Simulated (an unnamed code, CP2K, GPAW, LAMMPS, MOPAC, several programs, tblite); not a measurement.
# What each method gives for RbLiBr₂ (ordering on rocksalt)

RbLiBr₂, ordered on the rocksalt lattice (R-3m) with 4 atoms a cell, relaxed with r2SCAN in the unnamed code, was computed with several methods. The symmetry is R-3m (No. 166, trigonal); a = 4.293 Å, c = 22.488 Å in the conventional setting, 29.91 Å³ an atom. Li is surrounded by 6 Br at 2.88 Å; Rb is surrounded by 6 Br at 3.36 Å; Br is surrounded by 3 Li at 2.88 Å and 3 Rb at 3.36 Å. These are computed values for a spin-unpolarised cell that may be hypothetical; none is a measurement.

```
Li Rb Br
1.0
     2.14649    1.23928    7.49591
    -2.14649    1.23928    7.49591
     0.00000   -2.47856    7.49591
Li Rb Br
1 1 2
Cartesian
  2.1465 1.2393 7.4959
  0.0000 0.0000 11.2439
  0.0000 0.0000 6.0211
  0.0000 0.0000 16.4666
```

Gaps and times are for a single point on this cell; volume and bulk modulus come from each method's own relaxation or energy curve at fixed shape, which is too stiff where a cell has free coordinates or axes. Times are rough, from shared hosts (Arm Neoverse V1), and each method has its own mesh and cell size. A double dagger marks a value from a curve with shape and coordinates held. GFN1-xTB (tblite): levels, charges or heat of formation failed a check of plausibility, so no values are given. A star marks a curve whose lowest point is an end point. PM6 (MOPAC), PM7 (MOPAC), GFN1-xTB (tblite), GFN2-xTB (tblite) treat a cluster of cells at its zone centre, which samples few k points: where these miss a band edge, the gap comes out too large for that reason alone. Gaps from k meshes are read at a limited set of points (mesh, symmetry points, PBE's band edges), so each method's own least gap may be somewhat smaller. Force fields have no electrons; where one was fitted to this phase, its volume and modulus reflect the fit. xTB and the PM methods were fitted mostly to molecules, and can miss a solid's gap by electronvolts. Minimal bases can be far off for gaps. GLLB-SC's gap includes the derivative discontinuity. d marks a direct gap, i an indirect one (no mark: not told apart), a dash a value that wasn't computed or didn't pass its checks.

| method | kind | gap (eV) | own volume (Å³/atom) | bulk modulus (GPa) | atoms computed | processor time |
| --- | --- | --- | --- | --- | --- | --- |
| ffield.eim (LAMMPS) | force field | – | – | – | 4 | – |
| light PBE (260 eV, its own mesh) | light plane-wave | 4.19 d | – | – | 4 | 1.5 s |
| GFN1-xTB (tblite) | tight binding | – | – | – | 108 | – |
| GFN2-xTB (tblite) | tight binding | 5.90 | 32.96*‡ | – | 108 | – |
| PBE | semilocal | 4.17 d | 30.77 | – | 4 | 10 s |
| PM7 (MOPAC) | semi-empirical | 4.27 | – | – | 108 | – |
| PM6 (MOPAC) | semi-empirical | 8.81 | – | – | 108 | – |
| PBE/single zeta (GPAW) | small basis | 3.63 d | – | – | 4 | – |
| r2SCAN | semilocal | 4.81 d | 29.91 | – | 4 | 27 s |
| PBE/SZV (CP2K) | small basis | 3.26 d | 33.45*‡ | – | 4 | – |
| PBE/DZVP (CP2K) | small basis | 4.15 d | 31.13‡ | – | 4 | – |
| GLLB-SC (GPAW) | model potential | 7.84 | – | – | 4 | – |

Against r2SCAN (4.81 eV) the nearest gap at the points sampled is that of PM7 (MOPAC) (-0.54 eV) and the farthest that of PM6 (MOPAC) (+3.99 eV). r2SCAN is only a yardstick of convenience: semilocal gaps usually lie below measured ones, which GLLB-SC and hybrids aim to mend.

Volumes against r2SCAN's: PBE +2.9 %.

Spin-orbit coupling is left out.
